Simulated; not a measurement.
**Sc2GaN3: one candidate of a structure search**

Aim: relax a trial structure of Sc2GaN3 and see where it ends.

Method: DFT PBE, scalar-relativistic, plane waves, PAW.

## 1. The starting structure

Symmetry: I4/mmm, No. 139, tetragonal system. The conventional cell has a = 3.439 Å, b = 3.439 Å, c = 14.592 Å, α = 90.00°, β = 90.00°, γ = 90.00°. Sc (site symmetry 4mm) has 6 N at 2.43 Å as nearest neighbours. Ga (site symmetry 4/mmm) has 6 N at 2.43 Å as nearest neighbours. N (site symmetry 4mm) has 5 Sc at 2.43 Å and 1 Ga at 2.43 Å as nearest neighbours. Around N (site symmetry 4/mmm) lie 4 Ga at 2.43 Å and 2 Sc at 2.43 Å.

As a file:

```
CELL_PARAMETERS angstrom
-1.71971 1.71971 7.29611
1.71971 -1.71971 7.29611
1.71971 1.71971 -7.29611
ATOMIC_POSITIONS crystal
Sc 0.66667 0.66667 0.00000
Sc 0.33333 0.33333 0.00000
Ga 0.00000 0.00000 0.00000
N 0.83333 0.83333 0.00000
N 0.50000 0.50000 0.00000
N 0.16667 0.16667 0.00000
```

The start is an ordering of an alloy on its end members' structure types: elements ordered on the sites of the GaN type, Ga/Sc on Ga (I4/mmm, No. 139).

## 2. Probe: one point on a coarse mesh

File input.yaml:

```yaml
crystal:
  lattice:
    - [-1.71971076, 1.71971076, 7.29611482]
    - [1.71971076, -1.71971076, 7.29611482]
    - [1.71971076, 1.71971076, -7.29611482]
  atoms:
    - { symbol: Sc, position: [0.66666667, 0.66666667, 0.0] }
    - { symbol: Sc, position: [0.33333333, 0.33333333, 0.0] }
    - { symbol: Ga, position: [0.0, 0.0, 0.0] }
    - { symbol: "N", position: [0.83333333, 0.83333333, 0.0] }
    - { symbol: "N", position: [0.5, 0.5, 0.0] }
    - { symbol: "N", position: [0.16666667, 0.16666667, 0.0] }
basis:
  ecutwfc: 420
kpoints:
  mp_grid: { grid: [8, 8, 8] }
hamiltonian:
  xc: pbe
scf:
  occupations: { method: gaussian, width: 0.1 }
  lower_state_search: "off"
output:
  forces: true
  stress: true
  eigenvalues: true
```

On the command line:

```sh
$ dft run input.yaml --threads 1 --pin off --max-ram 2560MiB --backend cpu --events-out ev --progress --plain --runs-dir out
```

Output, cut to the lines that bear on the results:

```text
[...]
SCF converged after 7 iterations
Free energy (F): -9211.550979 eV
[...]
E sigma→0 (E₀):  -9211.550755 eV
Entropy (-TS):   -0.000446 eV (-0.074 meV/atom)
Fermi energy:    8.688356 eV
[...]
--- Forces (eV/Å), atoms counted from 1 ---
  atom   1  Sc    -0.00000000     0.00000000    -0.50650831
  atom   2  Sc     0.00000000     0.00000000     0.50650831
  atom   3  Ga    -0.00000000    -0.00000000    -0.00000000
  atom   4  N     -0.00000000    -0.00000000    -0.28453825
  atom   5  N      0.00000000     0.00000000     0.00000000
  atom   6  N      0.00000000    -0.00000000     0.28453825
[...]
--- Stress (GPa, compression-positive) ---
      -29.060513      -0.000000       0.000000
       -0.000000     -29.060513      -0.000000
        0.000000      -0.000000     -28.808346
  P = ⅓ Tr σ = -28.9765 GPa (-289.765 kbar)
--- Band table (eV; the first three rows and the last of 59) ---
[...]
```

Run time: 7.9 s. Hardware: 1 thread of Intel Xeon Platinum 8259CL at 2.50GHz (Skylake/Cascade Lake), shared host; peak memory 0.46 GiB.

The probe gives pressure -29.0 GPa, largest force 0.51 eV/Å, gap on this mesh none (metal). A guess like this is first relaxed loosely on the coarse mesh.

## 3. Spin check on a coarse mesh

input.yaml: that of step 2 with these lines changed.

```diff
@@ -9,5 +9,5 @@
     - { symbol: Ga, position: [0.0, 0.0, 0.0] }
-    - { symbol: "N", position: [0.83333333, 0.83333333, 0.0] }
-    - { symbol: "N", position: [0.5, 0.5, 0.0] }
-    - { symbol: "N", position: [0.16666667, 0.16666667, 0.0] }
+    - { symbol: "N", position: [0.83333333, 0.83333333, 0.0], spin: 1.0 }
+    - { symbol: "N", position: [0.5, 0.5, 0.0], spin: 1.0 }
+    - { symbol: "N", position: [0.16666667, 0.16666667, 0.0], spin: 1.0 }
 basis:
@@ -25 +25,4 @@
   eigenvalues: true
+  populations: true
+magnetization:
+  spin_polarized: true
```

On the command line:

```sh
$ dft run input.yaml --threads 1 --pin off --max-ram 2560MiB --backend cpu --events-out ev --progress --plain --runs-dir out
```

Output, cut to the lines that bear on the results:

```text
[...]
SCF converged after 19 iterations
Magnetization: 0.0000 μB (25.0000 up, 25.0000 down)
Absolute magnetization: 0.0000 μB (∫|ρ↑−ρ↓|, with the PAW one-centre terms)
Spin contamination: 0.0000 ħ² per cell (⟨S²⟩ above its minimum at these occupations)
[...]
        0.000000      -0.000000     -28.808441
  P = ⅓ Tr σ = -28.9767 GPa (-289.767 kbar)
--- Band table (eV; the first three rows and the last of 118) ---
[...]
--- Löwdin populations: 6 sites ---
  site symbol       q [e]    m [muB]
     0     Sc      9.8933    -0.0000
     1     Sc      9.8933    -0.0000
     2     Ga     12.4911    -0.0000
     3      N      5.8895    -0.0000
     4      N      5.7550     0.0000
     5      N      5.8895    -0.0000
  spilling = 0.003766 (of n_electrons = 50.000000)
```

Run time: 33 s. Hardware: 1 thread of Intel Xeon Platinum 8259CL at 2.50GHz (Skylake/Cascade Lake), shared host; peak memory 0.58 GiB.

By site:

| atom | Löwdin electrons |
| --- | --- |
| Sc1 | 9.89 |
| Sc2 | 9.89 |
| Ga3 | 12.49 |
| N4 | 5.89 |
| N5 | 5.75 |
| N6 | 5.89 |

The Löwdin counts miss 0.19 of the 50 electrons, which the atomic orbitals do not span, so they are no charges.

The same cell is solved with trial moments on N. The largest site moment that stays is 0.00 μB and the cell's total 0.00 μB. The workflow keeps spin only above 0.25 μB on a site, so the next run goes without spin.

(Part 1 of 3 ends here.)
